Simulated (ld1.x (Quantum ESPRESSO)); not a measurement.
# Pseudopotential generation for europium: PAW, PBE, part 2 of 2

Task: generate the file, and judge it by its errors in other configurations, its logarithmic derivatives, its ghosts and its cutoff.

ld1.x (Quantum ESPRESSO) 7.5; PBE, scalar-relativistic. The steps go on from the part before.

## (3) Configuration tests

Contents of Eu.test.in:

```
 &input
   title='Eu', zed=63., rel=1, dft='PBE', iswitch=2,
   config='[Xe] 4f7 5d0 6s2 6p0'
 /
 &test
   file_pseudo='Eu.UPF', nconf=8,
   configts(1)='4f7 5s2 5p6 5d0 6s2 6p0',
   configts(2)='4f7 5s2 5p6 5d0 6s1 6p0',
   configts(3)='4f7 5s2 5p6 5d0 6s0 6p0',
   configts(4)='4f6 5s2 5p6 5d0 6s0 6p0',
   configts(5)='4f7 5s2 5p6 5d0 6s1 6p1',
   configts(6)='4f7 5s2 5p6 5d0 6s1.5 6p0',
   configts(7)='4f7 5s1 5p6 5d0 6s2 6p0',
   configts(8)='4f7 5s2 5p6 5d1 6s0 6p0'
 /
```

Command:

```console
$ ld1.x < Eu.test.in > Eu.test.out
```

Eu.test.out, the pseudopotential blocks:

```text
     ---------------------- Testing the pseudopotential ----------------------

     Eu
     scalar relativistic calculation

     atomic number is 63.00   valence charge is 17.00
     dft =SLA  PW   PBX  PBC   lsd =0 sic =0 latt =0  beta=0.20 tr2=1.0E-14
     mesh =1261 r(mesh) = 100.16965 xmin = -7.00 dx = 0.01250

     n l     nl             e AE (Ry)        e PS (Ry)    De AE-PS (Ry)
     4 3     4F   1( 7.00)       -0.19965       -0.19973        0.00008
     1 0     5S   1( 2.00)       -3.28277       -3.28284        0.00008
     2 1     5P   1( 6.00)       -1.74730       -1.74736        0.00007
     3 2     5D   1( 0.00)       -0.11443       -0.11447        0.00004
     2 0     6S   1( 2.00)       -0.26626       -0.26629        0.00003
     3 1     6P   1( 0.00)       -0.08792       -0.08794        0.00003

     eps = 1.1E-15  iter =  9

     Etot =  -21688.134426 Ry,  -10844.067213 Ha, -295082.101416 eV
     Etotps =  -641.978203 Ry,    -320.989101 Ha,   -8734.558421 eV

     Ekin =     369.545926 Ry,     184.772963 Ha,    5027.928466 eV
     Encl =    -704.759457 Ry,    -352.379728 Ha,   -9588.740894 eV
     Ehrt =     177.234388 Ry,      88.617194 Ha,    2411.396696 eV
     Ecxc =    -483.999061 Ry,    -241.999530 Ha,   -6585.142690 eV
     (Ecc =     -90.912206 Ry,     -45.456103 Ha,   -1236.923579 eV)

     ---------------------- End of pseudopotential test ----------------------

     ---------------------- Testing the pseudopotential ----------------------

     Eu
     [...]
     n l     nl             e AE (Ry)        e PS (Ry)    De AE-PS (Ry)
     4 3     4F   1( 7.00)       -0.65419       -0.65420        0.00001
     1 0     5S   1( 2.00)       -3.74202       -3.74196       -0.00006
     2 1     5P   1( 6.00)       -2.20537       -2.20534       -0.00003
     3 2     5D   1( 0.00)       -0.52385       -0.52390        0.00005
     2 0     6S   1( 1.00)       -0.62670       -0.62669       -0.00001
     3 1     6P   1( 0.00)       -0.39243       -0.39241       -0.00003

     eps = 7.8E-15  iter = 13

     Etot =  -21687.692061 Ry,  -10843.846031 Ha, -295076.082731 eV
     Etotps =  -641.535645 Ry,    -320.767822 Ha,   -8728.537108 eV
     dEtot_ae =       0.442365 Ry
     dEtot_ps =       0.442558 Ry,   Delta E=      -0.000193 Ry

     [...]
     ---------------------- End of pseudopotential test ----------------------

     ---------------------- Testing the pseudopotential ----------------------

     Eu
     [...]
     n l     nl             e AE (Ry)        e PS (Ry)    De AE-PS (Ry)
     4 3     4F   1( 7.00)       -1.18690       -1.18702        0.00011
     1 0     5S   1( 2.00)       -4.28010       -4.27997       -0.00013
     2 1     5P   1( 6.00)       -2.73905       -2.73898       -0.00008
     3 2     5D   1( 0.00)       -1.00115       -1.00129        0.00014
     2 0     6S   1( 0.00)       -1.02646       -1.02646       -0.00000
     3 1     6P   1( 0.00)       -0.72712       -0.72700       -0.00012

     eps = 6.7E-16  iter =  9

     Etot =  -21686.866256 Ry,  -10843.433128 Ha, -295064.847080 eV
     Etotps =  -640.709552 Ry,    -320.354776 Ha,   -8717.297540 eV
     dEtot_ae =       1.268170 Ry
     dEtot_ps =       1.268651 Ry,   Delta E=      -0.000481 Ry

     [...]
     ---------------------- End of pseudopotential test ----------------------

     ---------------------- Testing the pseudopotential ----------------------

     Eu
     [...]
     n l     nl             e AE (Ry)        e PS (Ry)    De AE-PS (Ry)
     4 3     4F   1( 6.00)       -2.43265       -2.42718       -0.00547  !
     1 0     5S   1( 2.00)       -5.35666       -5.35997        0.00332
     2 1     5P   1( 6.00)       -3.74331       -3.74383        0.00052
     3 2     5D   1( 0.00)       -1.80639       -1.80115       -0.00523  !
     2 0     6S   1( 0.00)       -1.63452       -1.63660        0.00208
     3 1     6P   1( 0.00)       -1.24859       -1.25369        0.00510  !

     eps = 7.2E-15  iter = 18

     Etot =  -21685.072764 Ry,  -10842.536382 Ha, -295040.445375 eV
     Etotps =  -638.920232 Ry,    -319.460116 Ha,   -8692.952601 eV
     dEtot_ae =       3.061663 Ry
     dEtot_ps =       3.057971 Ry,   Delta E=       0.003691 Ry

     [...]
     ---------------------- End of pseudopotential test ----------------------

     ---------------------- Testing the pseudopotential ----------------------

     Eu
     [...]
     n l     nl             e AE (Ry)        e PS (Ry)    De AE-PS (Ry)
     4 3     4F   1( 7.00)       -0.29615       -0.29589       -0.00027
     1 0     5S   1( 2.00)       -3.38281       -3.38296        0.00015
     2 1     5P   1( 6.00)       -1.84625       -1.84638        0.00013
     3 2     5D   1( 0.00)       -0.18669       -0.18676        0.00008
     2 0     6S   1( 1.00)       -0.32010       -0.32012        0.00002
     3 1     6P   1( 1.00)       -0.13127       -0.13128        0.00001

     eps = 4.4E-15  iter = 13

     Etot =  -21687.950856 Ry,  -10843.975428 Ha, -295079.603810 eV
     Etotps =  -641.794538 Ry,    -320.897269 Ha,   -8732.059526 eV
     dEtot_ae =       0.183571 Ry
     dEtot_ps =       0.183665 Ry,   Delta E=      -0.000095 Ry

     [...]
     ---------------------- End of pseudopotential test ----------------------

     ---------------------- Testing the pseudopotential ----------------------

     Eu
     [...]
     n l     nl             e AE (Ry)        e PS (Ry)    De AE-PS (Ry)
     4 3     4F   1( 7.00)       -0.41607       -0.41609        0.00002
     1 0     5S   1( 2.00)       -3.50139       -3.50138       -0.00001
     2 1     5P   1( 6.00)       -1.96562       -1.96563        0.00000
     3 2     5D   1( 0.00)       -0.30942       -0.30945        0.00004
     2 0     6S   1( 1.50)       -0.44062       -0.44062        0.00000
     3 1     6P   1( 0.00)       -0.23383       -0.23383        0.00000

     eps = 5.4E-16  iter = 10

     Etot =  -21687.958331 Ry,  -10843.979166 Ha, -295079.705522 eV
     Etotps =  -641.802019 Ry,    -320.901010 Ha,   -8732.161317 eV
     dEtot_ae =       0.176095 Ry
     dEtot_ps =       0.176184 Ry,   Delta E=      -0.000089 Ry

     [...]
     ---------------------- End of pseudopotential test ----------------------

     ---------------------- Testing the pseudopotential ----------------------

     Eu
     [...]
     n l     nl             e AE (Ry)        e PS (Ry)    De AE-PS (Ry)
     4 3     4F   1( 7.00)       -1.07007       -1.07000       -0.00007
     1 0     5S   1( 1.00)       -4.12721       -4.12685       -0.00036
     2 1     5P   1( 6.00)       -2.54792       -2.54758       -0.00034
     3 2     5D   1( 0.00)       -0.73073       -0.73033       -0.00041
     2 0     6S   1( 2.00)       -0.74035       -0.74033       -0.00002
     3 1     6P   1( 0.00)       -0.46494       -0.46457       -0.00037

     eps = 1.8E-15  iter = 14

     Etot =  -21684.443621 Ry,  -10842.221811 Ha, -295031.885456 eV
     Etotps =  -638.285213 Ry,    -319.142606 Ha,   -8684.312727 eV
     dEtot_ae =       3.690805 Ry
     dEtot_ps =       3.692990 Ry,   Delta E=      -0.002185 Ry

     [...]
     ---------------------- End of pseudopotential test ----------------------

     ---------------------- Testing the pseudopotential ----------------------

     Eu
     [...]
     n l     nl             e AE (Ry)        e PS (Ry)    De AE-PS (Ry)
     4 3     4F   1( 7.00)       -0.52805       -0.52977        0.00172
     1 0     5S   1( 2.00)       -3.60834       -3.60817       -0.00017
     2 1     5P   1( 6.00)       -2.07985       -2.07961       -0.00024
     3 2     5D   1( 1.00)       -0.44008       -0.43987       -0.00021
     2 0     6S   1( 0.00)       -0.56935       -0.56938        0.00003
     3 1     6P   1( 0.00)       -0.35124       -0.35128        0.00005

     eps = 7.5E-15  iter = 14

     Etot =  -21687.575657 Ry,  -10843.787828 Ha, -295074.498964 eV
     Etotps =  -641.419042 Ry,    -320.709521 Ha,   -8726.950645 eV
     dEtot_ae =       0.558770 Ry
     dEtot_ps =       0.559161 Ry,   Delta E=      -0.000391 Ry

     [...]
     ---------------------- End of pseudopotential test ----------------------
```

Energies count from the reference configuration 4f7 5s2 5p6 5d0 6s2 6p0; the error is all-electron less pseudo.

| valence configuration | charge | ΔE all-electron (eV) | error AE − PS (meV) |
| --- | --- | --- | --- |
| 4f7 5s2 5p6 5d0 6s1 6p0 | +1 | 6.019 | -2.6 |
| 4f7 5s2 5p6 5d0 6s0 6p0 | +2 | 17.254 | -6.5 |
| 4f6 5s2 5p6 5d0 6s0 6p0 | +3 | 41.656 | +50 |
| 4f7 5s2 5p6 5d0 6s1 6p1 | 0 | 2.498 | -1.3 |
| 4f7 5s2 5p6 5d0 6s1.5 6p0 | +0.5 | 2.396 | -1.2 |
| 4f7 5s1 5p6 5d0 6s2 6p0 | +1 | 50.216 | -30 |
| 4f7 5s2 5p6 5d1 6s0 6p0 | +1 | 7.602 | -5.3 |

## (4) Scattering by logarithmic derivatives

Taken from the files of the generation run. The phase is arctan(r·u′/u) with u = r·R, unwrapped, with energies in Ry. A pole is an energy at which the radial function vanishes at the test radius. The pseudo phase is shifted by a multiple of π to meet the all-electron one at the reference energy. Levels narrower than the energy grid can be missing from the poles. The last column is the largest difference on the grid between −1 and +1 Ry.

```tsv
channel	radius (bohr)	reference (Ry)	poles AE	poles PS	window around the reference with phases within 0.05 rad (Ry)	largest difference near zero (rad)
s	3.58	-0.27	-3.27, 1.08	-3.27, 1.08	below 2.9	0.000
p	3.58	-0.09	-1.71, 2.00	-1.71, 2.01	below 3.9	0.001
d	3.58	-0.11	0.29, 3.70	-0.69, 0.29, 4.31	-0.7 to 1.5	3.134
f	3.58	-0.20	-0.18, 2.36	-0.18, 2.36	the whole range	0.000
```

Phases (rad) along the scan:

| E (Ry) | d AE | d PS | s AE | s PS |
| --- | --- | --- | --- | --- |
| -5.00 | 1.445 | 4.586 | 1.437 | 1.437 |
| -4.48 | 1.438 | 4.579 | 1.428 | 1.428 |
| -3.96 | 1.429 | 4.570 | 1.415 | 1.415 |
| -3.44 | 1.418 | 4.559 | 1.389 | 1.389 |
| -2.92 | 1.405 | 4.546 | -1.746 | -1.746 |
| -2.40 | 1.386 | 4.527 | -1.775 | -1.775 |
| -1.88 | 1.360 | 4.501 | -1.814 | -1.814 |
| -1.36 | 1.317 | 4.457 | -1.881 | -1.881 |
| -0.84 | 1.224 | 4.358 | -2.044 | -2.044 |
| -0.32 | 0.710 | 0.713 | -2.855 | -2.856 |
| 0.20 | -1.504 | -1.504 | -4.354 | -4.355 |
| 0.72 | -1.761 | -1.760 | -4.632 | -4.632 |
| 1.24 | -2.036 | -2.025 | -4.739 | -4.740 |
| 1.76 | -3.377 | -3.188 | -4.817 | -4.819 |
| 2.28 | -4.392 | -4.319 | -4.913 | -4.918 |
| 2.80 | -4.587 | -4.542 | -5.122 | -5.148 |
| 3.32 | -4.671 | -4.630 | -6.231 | -6.476 |
| 3.84 | -4.726 | -4.680 | -7.458 | -7.519 |
| 4.36 | -4.775 | -4.715 | -7.676 | -7.705 |
| 4.88 | -4.833 | -4.744 | -7.760 | -7.783 |

## (5) Cutoff and ghost test in a Bessel basis

This step uses the generator's waves and projectors in a separate script. Basis: spherical Bessel functions vanishing at 20 bohr, q² up to the cutoff; potential fixed at the reference.

All-electron valence levels (Ry): 5s -3.2828, 6s -0.2663, 5p -1.7473, 6p -0.0879, 5d -0.1144, 4f -0.1996. The lowest levels of each channel (Ry) by cutoff; the last column sums, over occupied levels, occupation times the distance from the level at 400 Ry. A positive value at high cutoff is not a bound level.

| cutoff (Ry) | s #1 | s #2 | p #1 | p #2 | d #1 | d #2 | f #1 | Σ f·Δε (mRy) |
| --- | --- | --- | --- | --- | --- | --- | --- | --- |
| 8 | -3.2381 | -0.2627 | -1.7098 | -0.0782 | -0.1137 | 0.0468 | 0.0920 | 2363.5 |
| 18 | -3.2826 | -0.2662 | -1.7470 | -0.0871 | -0.6778 | -0.1144 | 0.0920 | 2044.0 |
| 35 | -3.2828 | -0.2663 | -1.7473 | -0.0879 | -0.6852 | -0.1144 | -0.0405 | 1114.5 |
| 55 | -3.2828 | -0.2663 | -1.7473 | -0.0879 | -0.6853 | -0.1144 | -0.1920 | 53.8 |
| 70 | -3.2828 | -0.2663 | -1.7473 | -0.0879 | -0.6853 | -0.1144 | -0.1985 | 8.1 |
| 90 | -3.2828 | -0.2663 | -1.7473 | -0.0879 | -0.6853 | -0.1144 | -0.1991 | 3.8 |
| 110 | -3.2828 | -0.2663 | -1.7473 | -0.0879 | -0.6853 | -0.1144 | -0.1996 | 0.9 |
| 140 | -3.2828 | -0.2663 | -1.7473 | -0.0879 | -0.6853 | -0.1144 | -0.1996 | 0.4 |
| 400 | -3.2828 | -0.2663 | -1.7473 | -0.0879 | -0.6853 | -0.1144 | -0.1997 | 0.0 |

The sum stays within 10 mRy from 70 Ry and within 1 mRy from 110 Ry. The sum leaves out empty levels, which can need more. Ghost test: ghost state, bound below the all-electron valence or empty levels of the same l: d at -9.3 eV.

## (6) What came out

This closing draws on all 2 parts.

| quantity | value |
| --- | --- |
| cutoffs for 10 and 1 mRy, occupied levels | 70 Ry and 110 Ry |
| bound ghosts | d at -9.32 eV |
| largest test error (AE − PS) | +50 meV, for 4f6 5s2 5p6 5d0 6s0 6p0 |
| largest phase difference near zero energy, channels read | 3.134 rad |
| lowest eigenvalue of the overlap (Bessel basis) | 0.084 (p) |
| density cutoff estimated by the generator | 359 Ry |

**Reading.** It has a bound ghost (d), a state that the atom doesn't have, and that rules the file out. By total energies transferability is fair: the largest error is 50 meV on 41.7 eV, for 4f6 5s2 5p6 5d0 6s0 6p0. It counts as of middling hardness, with 70 Ry needed at the looser tolerance. The slowest occupied level is 4f: taken alone it needs 80 Ry to come within 1 mRy, against 18 Ry for 5s. Near zero energy the largest phase difference among the channels read is 3.13 rad, in the d channel. A step near π is an extra or missing state, not a misfit of shape. The pseudo curves have a pole with no partner nearby in the atom's: d at -0.69 Ry. All of this concerns the isolated atom, not yet a solid.

The run behind this took 3.7 s of wall time on one thread of Arm Neoverse N1. The machine was shared with other jobs.
